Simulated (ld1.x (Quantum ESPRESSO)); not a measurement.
**Iron: generating and testing an ultrasoft potential**

Do these settings give a usable potential? It is generated, then checked for transferability, scattering, ghosts and hardness.

The numbers are computed with ld1.x (Quantum ESPRESSO) 7.5 (PBEsol, scalar-relativistic, spin-unpolarised reference atom).

### Step 1. Settings

Typed settings, in words:

* element: iron (Fe, Z = 26)
* type: ultrasoft
* frozen core: [Ar]
* valence charge: 8
* reference configuration: 3d6 4s1 4p1
* partial waves: 4s (bound): rcut 1.55, rcutus 2.00 bohr; 4s channel at -0.15 Ry: rcut 1.55, rcutus 2.00 bohr; 4p (bound): rcut 2.25, rcutus 2.65 bohr; 4p channel at 1.3 Ry: rcut 2.25, rcutus 2.65 bohr; 3d (bound): rcut 1.25, rcutus 1.70 bohr; 3d channel at 4 Ry: rcut 1.25, rcutus 1.70 bohr
* local potential: all-electron potential smoothed inside 1.65 bohr (lloc = -2)
* core correction: a·sin(br)/r model core inside 1.10 bohr
* augmentation charge: built from norm-conserving waves at rcut, not smoothed further

The nodes and maxima of the atom's own shells, from an earlier all-electron run, set the scale for the radii.

All-electron outer shells of the reference configuration (PBEsol, scalar-relativistic, ld1.x):

```json
{"shell": "3s", "level (eV)": "-95.50", "outermost node (bohr)": "0.33", "outermost maximum (bohr)": "0.70"}
{"shell": "3p", "level (eV)": "-61.66", "outermost node (bohr)": "0.30", "outermost maximum (bohr)": "0.72"}
{"shell": "3d", "level (eV)": "-9.20", "outermost node (bohr)": "–", "outermost maximum (bohr)": "0.71"}
{"shell": "4s", "level (eV)": "-6.37", "outermost node (bohr)": "1.00", "outermost maximum (bohr)": "2.38"}
{"shell": "4p", "level (eV)": "-2.12", "outermost node (bohr)": "1.10", "outermost maximum (bohr)": "3.17"}
```

### Step 2. Generating the potential

The input, Fe.in:

```
 &input
   title='Fe', zed=26., rel=1, dft='PBESOL', iswitch=3,
   config='[Ar] 3d6 4s1 4p1',
   nld=3, rlderiv=2.90, eminld=-3.0, emaxld=5.0, deld=0.02
 /
 &inputp
   pseudotype=3, tm=.true., lloc=-2, rcloc=1.65,
   nlcc=.true., rcore=1.10,
   file_pseudopw='Fe.UPF', file_wfcaegen='ae.wfc', file_wfcncgen='nc.wfc', file_beta='beta', file_chi='chi', file_wfcusgen='us.wfc'
 /
6
4S  1  0   1.00   0.00  1.55  2.00  0.0
4S  1  0   0.00  -0.15  1.55  2.00  0.0
4P  2  1   1.00   0.00  2.25  2.65  0.0
4P  2  1   0.00   1.30  2.25  2.65  0.0
3D  3  2   6.00   0.00  1.25  1.70  0.0
3D  3  2   0.00   4.00  1.25  1.70  0.0
 &test
   configts(1)='3d6 4s1 4p1'
 /
```

Launch:

```bash
ld1.x < Fe.in > Fe.out
```

What the program wrote to Fe.out (without the banner and most projector matrices):

```text
     Program LD1 v.7.5
     --------------------------- All-electron run ----------------------------

     Fe
     scalar relativistic calculation

     atomic number is 26.00
     dft =PBESOL   lsd =0 sic =0 latt =0  beta=0.20 tr2=1.0E-14
     Exchange-correlation= PBESOL
                           (   1   4  10   8   0   0   0)
     mesh =1191 r(mesh) = 101.18024 a.u. xmin = -7.00 dx = 0.01250
     1 Ry =  13.60569312 eV, c = 137.03599908

     n l     nl                  e(Ry)          e(Ha)          e(eV)
     1 0     1S 1( 2.00)      -514.0077      -257.0038     -6993.4307
     2 0     2S 1( 2.00)       -60.3044       -30.1522      -820.4826
     2 1     2P 1( 6.00)       -51.4227       -25.7114      -699.6416
     3 0     3S 1( 2.00)        -7.0191        -3.5096       -95.5000
     3 1     3P 1( 6.00)        -4.5321        -2.2660       -61.6623
     3 2     3D 1( 6.00)        -0.6764        -0.3382        -9.2032
     4 0     4S 1( 1.00)        -0.4683        -0.2341        -6.3714
     4 1     4P 1( 1.00)        -0.1557        -0.0779        -2.1190

     final scf error:  7.0E-15 reached in  32 iterations

     Etot =   -2542.222653 Ry,   -1271.111327 Ha,  -34588.701273 eV

     Ekin =    2572.332355 Ry,    1286.166177 Ha,   34998.364631 eV
     Encl =   -6078.738546 Ry,   -3039.369273 Ha,  -82705.451239 eV
     Eh   =    1072.741151 Ry,     536.370575 Ha,   14595.386898 eV
     Exc  =    -108.557613 Ry,     -54.278806 Ha,   -1477.001564 eV

     normalization and overlap integrals

     s(1S/1S) =  1.000000  <r> =   0.0585  <r2> =    0.0046  r(max) =   0.0385
     s(2S/2S) =  1.000000  <r> =   0.2672  <r2> =    0.0843  r(max) =   0.2213
     s(2P/2P) =  1.000000  <r> =   0.2357  <r2> =    0.0683  r(max) =   0.1790
     s(3S/3S) =  1.000000  <r> =   0.8115  <r2> =    0.7606  r(max) =   0.6990
     s(3P/3P) =  1.000000  <r> =   0.8583  <r2> =    0.8697  r(max) =   0.7167
     s(3D/3D) =  1.000000  <r> =   1.1262  <r2> =    1.7024  r(max) =   0.7078
     s(4S/4S) =  1.000000  <r> =   2.9040  <r2> =    9.7880  r(max) =   2.3795
     s(4P/4P) =  1.000000  <r> =   4.1173  <r2> =   20.2082  r(max) =   3.1721

     ------------------------ End of All-electron run ------------------------

     --------------------- Generating US pseudopotential ---------------------

      Generating local potential from pseudized AE potential:
      Matching radius rcloc =   1.6500
      Enforcing V''(0)=0 (lloc=-2)

      Local pseudo, rcloc= 1.635 Estimated cut-off energy=    11.93 Ry

      Computing core charge for nlcc:

       r > 1.11 : true rho core
       r < 1.11 : rho core = a sin(br)/r    a=   9.08  b=   2.33

      Integrated core pseudo-charge :   6.12

      Wfc   4S  rcut= 1.556  Using Troullier-Martins method
      Wfc-us  4S rcutus= 1.998  Estimated cut-off energy=    10.51 Ry

      Wfc   4S  rcut= 1.556  Using Troullier-Martins method
      Wfc-us  4S rcutus= 1.998  Estimated cut-off energy=    10.88 Ry

      Wfc   4P  rcut= 2.263  Using Troullier-Martins method
      Wfc-us  4P rcutus= 2.630  Estimated cut-off energy=    10.51 Ry

      Wfc   4P  rcut= 2.263  Using Troullier-Martins method
      Wfc-us  4P rcutus= 2.630  Estimated cut-off energy=    13.62 Ry

      Wfc   3D  rcut= 1.242  Using Troullier-Martins method
      Wfc-us  3D rcutus= 1.719  Estimated cut-off energy=    39.53 Ry

      Wfc   3D  rcut= 1.242  Using Troullier-Martins method
      Wfc-us  3D rcutus= 1.719  Estimated cut-off energy=    36.33 Ry

     ------------------- End of pseudopotential generation -------------------

     [... the all-electron block is printed once more ...]


     Computing logarithmic derivative in   2.88831
     Computing logarithmic derivative in   2.88831
     Computing the partial wave expansion
     R is outside the sphere for l=    0 j= 0.00
     R is outside the sphere for l=    0 j= 0.00
     R is outside the sphere for l=    1 j= 0.00
     R is outside the sphere for l=    1 j= 0.00
     R is outside the sphere for l=    2 j= 0.00
     R is outside the sphere for l=    2 j= 0.00

     ---------------------- Testing the pseudopotential ----------------------

     Fe
     scalar relativistic calculation

     atomic number is 26.00   valence charge is  8.00
     dft =PBESOL   lsd =0 sic =0 latt =0  beta=0.20 tr2=1.0E-14
     mesh =1191 r(mesh) = 101.18024 xmin = -7.00 dx = 0.01250

     n l     nl             e AE (Ry)        e PS (Ry)    De AE-PS (Ry)
     3 2     3D   1( 6.00)       -0.67642       -0.67642        0.00000
     1 0     4S   1( 1.00)       -0.46829       -0.46829        0.00000
     2 1     4P   1( 1.00)       -0.15574       -0.15574        0.00000

     eps = 8.0E-17  iter =  4

     Etot =   -2542.222653 Ry,   -1271.111327 Ha,  -34588.701273 eV
     Etotps =   -50.849089 Ry,     -25.424544 Ha,    -691.837097 eV

     Ekin =      17.706206 Ry,       8.853103 Ha,     240.905204 eV
     Encl =     -93.283967 Ry,     -46.641984 Ha,   -1269.193034 eV
     Ehrt =      38.860920 Ry,      19.430460 Ha,     528.729750 eV
     Ecxc =     -19.874942 Ry,      -9.937471 Ha,    -270.412361 eV
     (Ecc =      -8.541239 Ry,      -4.270620 Ha,    -116.209480 eV)
     Epseu=       5.742695 Ry,       2.871347 Ha,      78.133344 eV

     ---------------------- End of pseudopotential test ----------------------
```

Wall time 2.7 s (1 thread, shared host). (Generation and the later configuration tests together.)

Partial waves on a coarse radial grid (AE all-electron, PS pseudo):

| r (bohr) | 4p AE | 4p PS | 4s AE | 4s PS |
| --- | --- | --- | --- | --- |
| 0.132 | 0.1118 | 0.0030 | 0.1349 | 0.0117 |
| 0.265 | 0.0272 | 0.0121 | 0.0922 | 0.0259 |
| 0.398 | -0.1046 | 0.0269 | -0.1323 | 0.0449 |
| 0.530 | -0.1787 | 0.0467 | -0.2652 | 0.0701 |
| 0.663 | -0.1883 | 0.0713 | -0.2729 | 0.1032 |
| 0.795 | -0.1528 | 0.0995 | -0.1952 | 0.1440 |
| 0.928 | -0.0922 | 0.1308 | -0.0747 | 0.1926 |
| 1.060 | -0.0213 | 0.1640 | 0.0568 | 0.2471 |
| 1.193 | 0.0520 | 0.1987 | 0.1841 | 0.3064 |
| 1.325 | 0.1220 | 0.2336 | 0.2965 | 0.3672 |
| 1.458 | 0.1871 | 0.2685 | 0.3922 | 0.4275 |
| 1.590 | 0.2452 | 0.3022 | 0.4693 | 0.4838 |
| 1.723 | 0.2969 | 0.3348 | 0.5299 | 0.5341 |
| 1.855 | 0.3416 | 0.3652 | 0.5749 | 0.5754 |
| 1.988 | 0.3802 | 0.3937 | 0.6067 | 0.6067 |
| 2.120 | 0.4127 | 0.4195 | 0.6269 | 0.6269 |
| 2.252 | 0.4399 | 0.4427 | 0.6375 | 0.6375 |
| 2.385 | 0.4623 | 0.4630 | 0.6400 | 0.6400 |
| 2.518 | 0.4801 | 0.4802 | 0.6359 | 0.6359 |
| 2.650 | 0.4938 | 0.4938 | 0.6263 | 0.6263 |
| 2.782 | 0.5038 | 0.5038 | 0.6124 | 0.6124 |
| 2.915 | 0.5106 | 0.5106 | 0.5950 | 0.5950 |
| 3.048 | 0.5145 | 0.5145 | 0.5750 | 0.5750 |
| 3.180 | 0.5157 | 0.5157 | 0.5531 | 0.5531 |
| 3.312 | 0.5147 | 0.5147 | 0.5300 | 0.5300 |
| 3.445 | 0.5116 | 0.5116 | 0.5057 | 0.5057 |

(Part 1 of 2 ends here.)
